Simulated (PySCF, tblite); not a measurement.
# C6H3N2Se radical: geometry, infrared bands and EPR parameters

What infrared bands and EPR parameters should C6H3N2Se radical (`N#C[C]1CC=C(C#N)[Se]1`) show?

The runs use tblite 0.8.0 and PySCF 2.14.0, with density-fitted response routines of our own; the level of theory stands in each step. All values are computed, except where a source is named. Atoms are numbered from 0 throughout.

### Step 1. Starting geometry

12 atoms, charge 0, multiplicity 2; geometry from: force field or distance geometry start.

Bonds of the start (Å): N0–C1 1.16, C1–C2 1.47, C2–C3 1.50, C3–C4 1.46, C4–C5 1.32, C5–C6 1.44, C6–N7 1.16, C5–Se8 1.94, Se8–C2 1.99, C3–H9 1.13, C3–H10 1.14, C4–H11 1.10.

### Step 2. Relaxing the molecule with GFN2-xTB

Job settings and geometry (Å):

```
{"job": {"kind": "relax", "xc": "GFN2-xTB", "basis": "xTB"}, "charge": 0, "multiplicity": 2}
N     -1.762700     2.287800     0.030200
C     -1.699700     1.152100    -0.187100
C     -1.580500    -0.296600    -0.412500
C     -0.905700    -0.876700     0.792700
C      0.423100    -0.326600     1.023800
C      1.135600    -0.035100    -0.043100
C      2.459100     0.516700    -0.169900
N      3.521500     0.963300    -0.258800
Se     0.023000    -0.466700    -1.578000
H     -1.564600    -0.776300     1.710000
H     -0.871600    -1.993000     0.557800
H      0.823800    -0.149500     2.038200
```

Launch:

```console
$ OMP_NUM_THREADS=1 python probes_run.py task.json out
```

The driver reads the jobs from task.json and runs them one after another.

**Question.** This job is followed by: GFN2-xTB harmonic vibrations, gas phase; UKS B3LYP, def2-TZVP-core on Se, pcH-1 on C H N, non-relativistic, mean-field spin-orbit, GIAO. What will the session give for the following? strongest single infrared mode (GFN2-xTB); zero-point energy (GFN2-xTB); g(iso) (B3LYP); ⟨S²⟩; largest a(iso) (averaged by class); potential on the surface of density 0.002 e/bohr³, 1st and 99th percentile.

The runs gave:

```
                                                                  quantity                     value
                                 strongest single infrared mode (GFN2-xTB)     2247 cm⁻¹, 187 km/mol
                                              zero-point energy (GFN2-xTB)             44.2 kcal/mol
                                                            g(iso) (B3LYP)                   2.01069
                                                                      ⟨S²⟩        0.761 (exact 0.75)
                                        largest a(iso) (averaged by class)  1H on H9, H10, 107.7 MHz
potential on the surface of density 0.002 e/bohr³, 1st and 99th percentile        -1.59 V and 1.76 V
```

Relaxing lowered the energy by 1.738 eV in 68 steps; the close pair that moved most is C2–Se8, from 1.990 to 1.873 Å. No mode is imaginary among the 30: a minimum at this level. The strongest single mode, at 2247 cm⁻¹, moves mainly C1 and N0. GFN2-xTB is a fitted tight-binding method: band positions and strengths are rough. Its intensities can rank the bands wrongly. C2 carries the largest spin population, 0.66 e. The isotropic g lies 8.4 ppt above the free-electron value. The hyperfine terms hold no scalar relativity, which the heavier nuclei need. The conformer search found further structures of the same energy, which may be mirror or relabelled copies of this one.

Wall times with 12 atoms in the input: PySCF, 3.7 min, on one thread of Arm Neoverse V1. Each time covers all that its run computed. The hosts were shared with other jobs, which can slow a run.
